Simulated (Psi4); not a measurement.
# Si2H4ClF (SMILES F[SiH]([SiH3])Cl): CCSD/def2-SVP

Aim: the vertical singlet–triplet gap of Si2H4ClF at CCSD/def2-SVP, from 2 runs. 

Program for the calculation: Psi4 1.11.

## Step 1: Starting point

Si2H4ClF has 8 atoms, charge 0, and is taken as a singlet. As SMILES, `F[SiH]([SiH3])Cl`. Geometry: relaxed at PBE0-D4/def2-TZVP.

Bond lengths: F1–Si2 1.597 Å, Si2–Si3 2.339 Å, Si2–Cl4 2.049 Å, Si2–H5 1.481 Å, Si3–H6 1.487 Å, Si3–H7 1.486 Å, Si3–H8 1.485 Å. Some angles: F1–Si2–Si3 109.8°, F1–Si2–Cl4 107.9°, Si3–Si2–Cl4 109.0°, F1–Si2–H5 107.2°, Si3–Si2–H5 115.4°, Cl4–Si2–H5 107.3°, Si2–Si3–H6 110.0°, Si2–Si3–H7 108.3°, Si2–Si3–H8 109.2°, H6–Si3–H7 109.5°.

## Step 2: The energy at CCSD/def2-SVP

File clfh4si2_ase.py:

```python
import numpy as np
from ase.calculators.psi4 import Psi4
from ase import Atoms

a = Atoms(['F', 'Si', 'Si', 'Cl', 'H', 'H', 'H', 'H'], positions=[
    [-1.329000, 1.796800, 0.161200],
    [-0.382900, 0.812800, -0.667700],
    [0.539000, -0.793000, 0.761300],
    [-1.534100, -0.130100, -2.075900],
    [0.596600, 1.655400, -1.392300],
    [1.355700, -0.131100, 1.812300],
    [1.403500, -1.693800, -0.044400],
    [-0.556600, -1.574100, 1.389600],
])
calc = Psi4(atoms=a, method='ccsd', basis='def2-SVP', memory='1600MB', num_threads=1, charge=0, multiplicity=1, label='psi4-calc')
calc.psi4.set_options({'puream': True, 'e_convergence': 1e-09, 'd_convergence': 1e-08, 'scf_type': 'pk', 'num_frozen_docc': 16})
a.calc = calc

print(f'energy: {a.get_potential_energy():.6f} eV')
```

Started as:

```
$ python clfh4si2_ase.py
```

psi4-calc.dat:

```text
[...]
  Running in c1 symmetry.
[...]
  Nuclear repulsion =  276.204993495700592
[...]
  Multiplicity = 1
[...]
  Nalpha       = 29
  Nbeta        = 29
[...]
    Number of basis functions: 88
[...]
   @RHF iter   1: -1138.76263482755053   -6.53088e-01   3.66532e-03 ADIIS/DIIS
[...]
   @RHF iter  11: -1138.82592593831100   -1.36424e-12   2.80128e-09 DIIS
[...]
    Orbital Energies [Eh]
    ---------------------
    Doubly Occupied:
       1A   -104.795907     2A    -68.842720     3A    -68.766454
       4A    -26.290819     5A    -10.560782     6A     -8.035246
       7A     -8.032748     8A     -8.032661     9A     -6.207625
      10A     -6.141857    11A     -4.319284    12A     -4.317885
      13A     -4.316378    14A     -4.251810    15A     -4.251589
      16A     -4.251565    17A     -1.574618    18A     -1.106308
      19A     -0.787248    20A     -0.733617    21A     -0.683075
      22A     -0.678616    23A     -0.627555    24A     -0.533012
      25A     -0.506111    26A     -0.500536    27A     -0.492574
      28A     -0.476192    29A     -0.415502
[...]
  @RHF Final Energy: -1138.82592593831100
   => Energetics <=
    Nuclear Repulsion Energy =            276.2049934957005917
    One-Electron Energy =               -2129.0012432574872037
    Two-Electron Energy =                 713.9703238234754963
    Total Energy =                      -1138.8259259383112294
[...]
 Multipole Moments:
 ------------------------------------------------------------------------------------
     Multipole            Electronic (a.u.)      Nuclear  (a.u.)        Total (a.u.)
 ------------------------------------------------------------------------------------
 L = 1.  Multiply by 2.5417464519 to convert [e a0] to [Debye]
 Dipole X            :         -5.8131471            6.5030866            0.6899396
 Dipole Y            :          3.4734419           -3.6919599           -0.2185181
 Dipole Z            :         -4.3338650            4.5109509            0.1770859
 Magnitude           :                                                    0.7450679
[...]
      * MP2 total energy                      = -1139.338257680242577
[...]
      * CCSD total energy                     = -1139.387312044512782
```

The script printed:

```text
energy: -31004.307979 eV
```

It took 12 s on 1 thread of AMD EPYC 9R45 (Zen 5), shared host; peak memory 0.54 GiB.

## Step 3: The triplet at the same level

File job.py:

```python
import psi4

psi4.set_memory(1600000000)
psi4.set_num_threads(1)
psi4.core.set_output_file('psi4.out', False)

m = psi4.geometry("""
0 3
F     -1.329000     1.796800     0.161200
Si    -0.382900     0.812800    -0.667700
Si     0.539000    -0.793000     0.761300
Cl    -1.534100    -0.130100    -2.075900
H      0.596600     1.655400    -1.392300
H      1.355700    -0.131100     1.812300
H      1.403500    -1.693800    -0.044400
H     -0.556600    -1.574100     1.389600
units angstrom
symmetry c1
no_reorient
no_com
""")

psi4.set_options({
    'basis': 'def2-SVP',
    'reference': 'uhf',
    'puream': True,
    'e_convergence': 1e-09,
    'd_convergence': 1e-08,
    'scf_type': 'pk',
    'num_frozen_docc': 16,
    'maxiter': 100,
})

result, w = psi4.energy('ccsd', return_wfn=True)
print(f'total energy {result:.8f} hartree = {result * 27.211386:.5f} eV')
```

Started as:

```
$ python job.py
```

psi4.out:

```text
[...]
  Running in c1 symmetry.
[...]
  Nuclear repulsion =  276.204993495700592
[...]
  Multiplicity = 3
[...]
  Nalpha       = 30
  Nbeta        = 28
[...]
    Number of basis functions: 88
[...]
   @UHF iter   1: -1138.49567586623220   -3.86129e-01   3.84509e-03 DIIS/ADIIS
[...]
   @UHF iter  24: -1138.58795009754454   -1.04592e-11   7.10886e-09 DIIS
[...]
   @S^2 Observed:                2.009121849E+00
[...]
    Orbital Energies [Eh]
    ---------------------
    Alpha Occupied:
       1A   -104.806229     2A    -68.872229     3A    -68.818958
       4A    -26.291969     5A    -10.570274     6A     -8.045696
       7A     -8.042596     8A     -8.042046     9A     -6.233268
      10A     -6.188735    11A     -4.349006    12A     -4.344877
      13A     -4.341592    14A     -4.305345    15A     -4.296769
      16A     -4.296194    17A     -1.580946    18A     -1.117081
      19A     -0.838566    20A     -0.754930    21A     -0.690925
      22A     -0.681158    23A     -0.653040    24A     -0.550603
      25A     -0.538881    26A     -0.528844    27A     -0.522578
      28A     -0.488776    29A     -0.468656    30A     -0.172142
    Alpha Virtual:
[...]
  @UHF Final Energy: -1138.58795009754454
   => Energetics <=
    Nuclear Repulsion Energy =            276.2049934957005917
    One-Electron Energy =               -2127.8112671609974313
    Two-Electron Energy =                 713.0183235677521907
    Total Energy =                      -1138.5879500975447627
  UHF NO Occupations:
  HONO-2 :   28  A 1.9979779
  HONO-1 :   29  A 1.0000000
[...]
 Multipole Moments:
 ------------------------------------------------------------------------------------
     Multipole            Electronic (a.u.)      Nuclear  (a.u.)        Total (a.u.)
 ------------------------------------------------------------------------------------
 L = 1.  Multiply by 2.5417464519 to convert [e a0] to [Debye]
 Dipole X            :         63.2205193          -62.4669758            0.7535435
 Dipole Y            :        -24.0200140           23.6085375           -0.4114765
 Dipole Z            :         58.3906815          -58.1353456            0.2553359
 Magnitude           :                                                    0.8957328
[...]
      * MP2 total energy                      = -1139.096908258372878
[...]
      * CCSD total energy                     = -1139.147412901854068
```

On the terminal:

```text
total energy -1139.14741290 hartree = -30997.77996 eV
```

It took 46 s on 1 thread of AMD EPYC 9R45 (Zen 5), shared host; peak memory 0.52 GiB.

## Step 4: Results

At CCSD/def2-SVP, 16 core orbitals frozen:

| quantity | value |
| --- | --- |
| singlet: total energy | -1139.38731 Eh |
| singlet: HOMO energy (Hartree–Fock orbitals) | -11.31 eV |
| singlet: LUMO energy (Hartree–Fock orbitals) | 3.11 eV |
| singlet: HOMO–LUMO gap (Hartree–Fock orbitals) | 14.42 eV |
| singlet: correlation energy (16 core orbitals frozen) | -561.4 mEh |
| singlet: T1 diagnostic | 0.011 |
| triplet: total energy | -1139.14741 Eh |
| triplet: HOMO energy (Hartree–Fock orbitals) (highest over α and β) | -4.68 eV |
| triplet: LUMO energy (Hartree–Fock orbitals) (lowest over α and β) | -2.73 eV |
| triplet: correlation energy (16 core orbitals frozen) | -559.5 mEh |
| triplet: ⟨S²⟩ of the reference determinant | 2.009 |
| triplet: T1 diagnostic | 0.032 |
| vertical energy of the triplet above the singlet | 6.528 eV |

What this shows: At this shape the triplet lies 6.53 eV (630 kJ/mol) above the singlet.
